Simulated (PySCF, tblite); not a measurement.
# GeH₃F: metal-cation adducts, NMR shifts, part 4 of 4

tblite 0.8.0 and PySCF 2.14.0. Atoms count from 0. Earlier steps stand in the parts before.

## 40. Single point (Ag+): wB97M-D3(BJ)/def2-SVPD

Geometry: atom.

What the job is given:

```
{"job": {"kind": "sp", "xc": "wB97M", "basis": "def2-SVPD", "d3": "d3bj", "grid": 3}, "charge": 1, "multiplicity": 1}
Ag     0.000000     0.000000     0.000000
```

Output:

```text
coarse grid: 8208 points
cycle   1  E = -146.3467821457  dE = -1.204e+01  |g| = 1.122e+00  |ddm| = 2.798e+00
cycle   2  E = -146.4634530348  dE = -1.167e-01  |g| = 1.054e+00  |ddm| = 2.075e+00
cycle   3  E = -146.6672279091  dE = -2.038e-01  |g| = 1.020e-02  |ddm| = 8.439e-01
cycle   4  E = -146.6672362483  dE = -8.339e-06  |g| = 2.369e-03  |ddm| = 1.347e-02
final grid: 22440 points
cycle   5  E = -146.6671656568  dE = -4.943e-07  |g| = 1.388e-03  |ddm| = 3.499e-03
cycle   6  E = -146.6671658709  dE = -2.141e-07  |g| = 9.533e-04  |ddm| = 2.141e-03
cycle   7  E = -146.6671660534  dE = -1.825e-07  |g| = 5.529e-06  |ddm| = 8.684e-04
cycle   8  E = -146.6671660534  dE = -4.917e-12  |g| = 3.326e-08  |ddm| = 5.292e-06
converged SCF energy = -146.6671660534
```

Wall time 0.32 s (1 thread of Arm Neoverse V1, shared host).

## 41. Single point (AlFGeH3+): wB97M-D3(BJ)/def2-SVPD

Geometry: PBE0-D3(BJ)/def2-SVP.

What the job is given:

```
{"job": {"kind": "sp", "xc": "wB97M", "basis": "def2-SVPD", "d3": "d3bj", "grid": 3}, "charge": 1, "multiplicity": 1}
F      1.641887    -0.348012     0.157369
Ge    -0.217114     0.078448    -0.014289
H     -0.104309     1.402329    -0.758936
H     -0.601032     0.137327     1.458656
H     -0.682958    -1.134300    -0.809350
Al     3.469019    -0.758842     0.339819
```

Output:

```text
coarse grid: 26488 points
cycle   1  E = -2420.4800700750  dE = -5.740e-01  |g| = 5.616e-01  |ddm| = 2.257e+00
cycle   2  E = -2420.4896398862  dE = -9.570e-03  |g| = 6.071e-01  |ddm| = 1.123e+00
cycle   3  E = -2420.5373895000  dE = -4.775e-02  |g| = 5.064e-02  |ddm| = 3.846e-01
cycle   4  E = -2420.5378201418  dE = -4.306e-04  |g| = 2.864e-02  |ddm| = 1.003e-01
cycle   5  E = -2420.5379381213  dE = -1.180e-04  |g| = 3.254e-03  |ddm| = 3.003e-02
cycle   6  E = -2420.5379435757  dE = -5.454e-06  |g| = 6.317e-04  |ddm| = 1.291e-02
final grid: 83512 points
cycle   7  E = -2420.5379440651  dE = -2.540e-07  |g| = 3.446e-04  |ddm| = 2.136e-03
cycle   8  E = -2420.5379440888  dE = -2.369e-08  |g| = 3.794e-04  |ddm| = 7.469e-04
cycle   9  E = -2420.5379441116  dE = -2.280e-08  |g| = 4.013e-05  |ddm| = 2.163e-04
cycle  10  E = -2420.5379441134  dE = -1.838e-09  |g| = 1.275e-05  |ddm| = 1.584e-04
converged SCF energy = -2420.5379441134
```

Run time: 4.2 s. Hardware: 1 thread of Arm Neoverse V1, shared host; peak memory 0.56 GiB.

## 42. Single point (FGeH₃Na+): wB97M-D3(BJ)/def2-SVPD

Geometry: PBE0-D3(BJ)/def2-SVP.

What the job is given:

```
{"job": {"kind": "sp", "xc": "wB97M", "basis": "def2-SVPD", "d3": "d3bj", "grid": 3}, "charge": 1, "multiplicity": 1}
F      1.664222    -0.316198     0.189807
Ge    -0.113475     0.045799    -0.011867
H     -0.095447     1.371989    -0.768336
H     -0.600167     0.120875     1.433356
H     -0.606249    -1.159255    -0.809104
Na     3.687021    -0.695451     0.434606
```

Output:

```text
coarse grid: 26248 points
cycle   1  E = -2340.4080527043  dE = -6.238e-01  |g| = 6.150e-01  |ddm| = 2.237e+00
cycle   2  E = -2340.4020028377  dE =  6.050e-03  |g| = 7.097e-01  |ddm| = 9.390e-01
cycle   3  E = -2340.4709709253  dE = -6.897e-02  |g| = 4.598e-02  |ddm| = 4.078e-01
cycle   4  E = -2340.4712896835  dE = -3.188e-04  |g| = 2.318e-02  |ddm| = 7.371e-02
cycle   5  E = -2340.4713603021  dE = -7.062e-05  |g| = 2.601e-03  |ddm| = 2.032e-02
cycle   6  E = -2340.4713629282  dE = -2.626e-06  |g| = 3.123e-04  |ddm| = 8.673e-03
final grid: 82432 points
cycle   7  E = -2340.4713657213  dE = -1.097e-07  |g| = 2.230e-04  |ddm| = 2.067e-03
cycle   8  E = -2340.4713657271  dE = -5.781e-09  |g| = 2.059e-04  |ddm| = 4.108e-04
cycle   9  E = -2340.4713657326  dE = -5.463e-09  |g| = 2.792e-05  |ddm| = 1.159e-04
converged SCF energy = -2340.4713657326
```

Run time: 3.5 s. Hardware: 1 thread of Arm Neoverse V1, shared host; peak memory 0.53 GiB.

## 43. Metal-cation adducts: wB97M-D3(BJ)/def2-SVPD

This step combines the energies above: geometries from PBE0-D3(BJ)/def2-SVP, zero-point and thermal terms from PBE0-D3(BJ)/def2-SVP.

What the job is given:

```
{"job": {"kind": "mc", "partners": ["Ag+", "Al+", "Na+"], "geom": {"xc": "PBE0", "basis": "def2-SVP", "d3": "d3bj", "grid": 1}, "hess": 1, "level": {"xc": "wB97M", "basis": "def2-SVPD", "d3": "d3bj", "grid": 3}}, "charge": 0, "multiplicity": 1}
F      1.615983    -0.375834     0.116612
Ge    -0.077400     0.021478    -0.011967
H     -0.157253     1.366508    -0.748767
H     -0.618771     0.113409     1.422150
H     -0.735893    -1.115257    -0.807227
```

Output (the driver's rows laid out field by field):

```text
metal-cation adducts, wB97M-D3(BJ)/def2-SVPD // PBE0-D3(BJ)/def2-SVP

row 1
  formula                 AgFGeH3
  charge                  1
  multiplicity            1
  smiles                  [F][GeH3].[Ag+]
  kept                    yes
  pieces                  1
  point_group             C1
  partner                 Ag+
  start_atom              0
  bound_to                0 F 2.176
  nearest                 0 F 2.176
  parent_bonds_kept       yes
  electronic              123.6
  enthalpy                122.34
  free_energy             97.26

row 2
  formula                 AlFGeH3
  charge                  1
  multiplicity            1
  smiles                  [F][GeH3].[Al+]
  kept                    yes
  pieces                  1
  point_group             C3v
  partner                 Al+
  start_atom              0
  bound_to                0 F 1.882
  nearest                 0 F 1.882
  parent_bonds_kept       yes
  electronic              152.58
  enthalpy                151.47
  free_energy             122.98
  partner_charge          0.765

row 3
  formula                 FGeH3Na
  charge                  1
  multiplicity            1
  smiles                  [F][GeH3].[Na+]
  kept                    yes
  pieces                  1
  point_group             C3v
  partner                 Na+
  start_atom              0
  bound_to                0 F 2.073
  nearest                 0 F 2.073
  parent_bonds_kept       yes
  electronic              118.01
  enthalpy                116.36
  free_energy             87.99
  partner_charge          0.953
```

Run time: 17 s. Hardware: 1 thread of Arm Neoverse V1, shared host.

Some single points behind these values are not shown above.

Energy given off on binding (kJ/mol, gas phase, 298 K for the thermal columns):

```tsv
partner	nearest atom	electronic	enthalpy	free energy
Ag+	F0, 2.18 Å	123.6	122.3	97.3
Al+	F0, 1.88 Å	152.6	151.5	123.0
Na+	F0, 2.07 Å	118.0	116.4	88.0
```

## 44. Results

The summary covers parts 1 to 4.

| quantity | value |
| --- | --- |
| strongest single infrared mode (GFN2-xTB) | 2071 cm⁻¹, 469 km/mol |
| zero-point energy (GFN2-xTB) | 14.3 kcal/mol |
| point group | C3v |
| rotational constants (main isotopes) | 77.20, 9.89, 9.89 GHz |
| binding enthalpy (−ΔH), Ag+ (wB97X-D3(BJ)/def2-TZVP) | 120.1 kJ/mol |
| binding enthalpy (−ΔH), Al+ (wB97X-D3(BJ)/def2-TZVP) | 154.9 kJ/mol |
| binding enthalpy (−ΔH), Na+ (wB97X-D3(BJ)/def2-TZVP) | 114.8 kJ/mol |
| ¹H shifts against TMS (PBE0/pcSseg-1, means over atoms taken as alike) | 5.39 ppm |
| ¹⁹F shifts against CFCl3 (PBE0/pcSseg-1) | -267.9 ppm |
| ⁷³Ge shifts against GeMe4 (PBE0/pcSseg-1) | -27 ppm |
| binding enthalpy (−ΔH), Ag+ (B97-2/def2-TZVPD) | 106.0 kJ/mol |
| binding enthalpy (−ΔH), Al+ (B97-2/def2-TZVPD) | 140.5 kJ/mol |
| binding enthalpy (−ΔH), Ag+ (PBE0-D3(BJ)/aug-pcseg-1) | – kJ/mol |
| binding enthalpy (−ΔH), Al+ (PBE0-D3(BJ)/aug-pcseg-1) | 158.3 kJ/mol |
| binding enthalpy (−ΔH), Ag+ (wB97M-D3(BJ)/def2-SVPD) | 122.3 kJ/mol |
| binding enthalpy (−ΔH), Al+ (wB97M-D3(BJ)/def2-SVPD) | 151.5 kJ/mol |
| runs | 1 failed, 0 ended on unsound input |

No mode is imaginary among the 9: a minimum at this level. GFN2-xTB is a fitted tight-binding method: band positions and strengths are rough. Its intensities can rank the bands wrongly. Relaxing lowered the energy by 0.084 eV in 4 steps; the close pair that moved most is Ge1–H4, from 1.493 to 1.536 Å (PBE0/def2-SVP). Steps that list no spin-orbit terms leave them out, which matters at and beside the heavy atoms. At wB97X-D3(BJ)/def2-TZVP the binding enthalpy (−ΔH) runs from 114.8 kJ/mol (Na+) to 154.9 kJ/mol (Al+). At PBE0/pcSseg-1: Shielding is most anisotropic at Ge1 (span 375 ppm, paramagnetic term -1398 ppm). At B97-2/def2-TZVPD the binding enthalpy (−ΔH) runs from 101.5 kJ/mol (Na+) to 140.5 kJ/mol (Al+). At PBE0-D3(BJ)/aug-pcseg-1 the binding enthalpy (−ΔH) runs from 114.4 kJ/mol (Na+) to 158.3 kJ/mol (Al+). At wB97M-D3(BJ)/def2-SVPD the binding enthalpy (−ΔH) runs from 116.4 kJ/mol (Na+) to 151.5 kJ/mol (Al+).
